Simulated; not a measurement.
# ZrH5: a trial structure relaxed

Where does this trial cell of ZrH5 go when cell and atoms are let free?

Method: DFT PBE, scalar-relativistic, plane waves, PAW.

**1. Starting point**

It takes space group F-43m (No. 216, cubic). Conventional cell: a = 6.120 Å, b = 6.120 Å, c = 6.120 Å, α = 90.00°, β = 90.00°, γ = 90.00°. Zr (site symmetry -43m) has 16 H at 2.51 to 2.65 Å as nearest neighbours. H (site symmetry -43m) is surrounded by 4 H at 1.14 Å. Around H (site symmetry 3m) lie 1 H at 1.14 Å.

As a file:

```cif
data_structure
_symmetry_space_group_name_H-M 'F-43m'
_symmetry_Int_Tables_number 216
_cell_length_a 6.1200
_cell_length_b 6.1200
_cell_length_c 6.1200
_cell_angle_alpha 90.000
_cell_angle_beta 90.000
_cell_angle_gamma 90.000
_cell_volume 229.22
loop_
_atom_site_label
_atom_site_type_symbol
_atom_site_symmetry_multiplicity
_atom_site_Wyckoff_symbol
_atom_site_fract_x
_atom_site_fract_y
_atom_site_fract_z
_atom_site_occupancy
Zr1 Zr 4 b 0.50000 0.00000 0.00000 1
H1 H 4 c 0.25000 0.25000 0.25000 1
H2 H 16 e 0.35711 0.14289 0.35711 1
```

A structure generator made this guess: random cell by space group and Wyckoff sites (F-43m, No. 216). The dimensions are guesses.

**2. Probe: one point on a coarse mesh**

The input, input.yaml:

```yaml
crystal:
  lattice:
    - [0.0, 3.06000265, 3.06000265]
    - [3.06000265, 0.0, 3.06000265]
    - [3.06000265, 3.06000265, 0.0]
  atoms:
    - { symbol: Zr, position: [0.5, 0.5, 0.5] }
    - { symbol: H, position: [0.75, 0.75, 0.75] }
    - { symbol: H, position: [0.85710637, 0.85710637, 0.85710637] }
    - { symbol: H, position: [0.85710637, 0.85710637, 0.42868089] }
    - { symbol: H, position: [0.85710637, 0.42868089, 0.85710637] }
    - { symbol: H, position: [0.42868089, 0.85710637, 0.85710637] }
basis:
  ecutwfc: 420
kpoints:
  mp_grid: { grid: [6, 6, 6] }
hamiltonian:
  xc: pbe
scf:
  occupations: { method: gaussian, width: 0.1 }
  lower_state_search: "off"
output:
  forces: true
  stress: true
  eigenvalues: true
```

Started as:

```console
> dft run input.yaml --threads 1 --pin off --max-ram 2048MiB --backend cpu --events-out ev --progress --plain --runs-dir out
```

Output, cut to the lines that bear on the results:

```text
Warning: RAYON_NUM_THREADS=1 ignored (pool sized by the plan → 1); use --threads N
[...]
Pseudopotentials: kind: paw
Pseudopotential: Zr, paw, valence charge 12, recommended cutoff 420 eV (normal), Zr.paw
Pseudopotential: H, paw, valence charge 1, recommended cutoff 420 eV (normal), H.paw
Functional definition: PBE
[...]
Crystal: 6 atoms, lattice volume = 57.305 Å³
Basis set: ecut = 420 eV, 1139 PW (Γ), exchange–correlation on 60×60×60 points (8 copies of the dense FFT grid, shifted against one another)
Bands: 15, of which v1, the nominal top of the filled ones, is band 9 counted from 1 (8 counted from 0)
Symmetry: 24 space group operations
Space group: F-43m (ITA 216), of the structure as read, at distance tolerance 3.9e-5 Å
[...]
--- Forces (eV/Å), atoms counted from 1 ---
  atom   1  Zr     0.00000000    -0.00000000     0.00000000
  atom   2  H     -0.00000000    -0.00000000     0.00000000
  atom   3  H      0.63270461     0.63270461     0.63270461
  atom   4  H     -0.63270461    -0.63270461     0.63270461
  atom   5  H     -0.63270461     0.63270461    -0.63270461
  atom   6  H      0.63270461    -0.63270461    -0.63270461
[...]
--- Stress (GPa, compression-positive) ---
      -16.858795       0.000000      -0.000000
       -0.000000     -16.858795       0.000000
       -0.000000       0.000000     -16.858795
  P = ⅓ Tr σ = -16.8588 GPa (-168.588 kbar)
--- Band table (eV; the first three rows and the last of 16) ---
  k-point 0: bands = ["-45.0319", "-22.9143", "-22.9143", "-22.9143", "-5.5269", "3.3977", "3.3977", "3.3977", "5.6260", "6.0833", "6.0833", "7.9002", "7.9002", "7.9002", "13.7339"]
[...]
```

Run time: 1.2 s. Hardware: 1 thread of Intel Xeon 6975P-C (Granite Rapids), shared host; peak memory 0.35 GiB.

From the probe: pressure -16.9 GPa, largest force 1.10 eV/Å, gap on this mesh none (metal). A guess like this is first relaxed loosely on the coarse mesh.

(Part 1 of 3 ends here.)
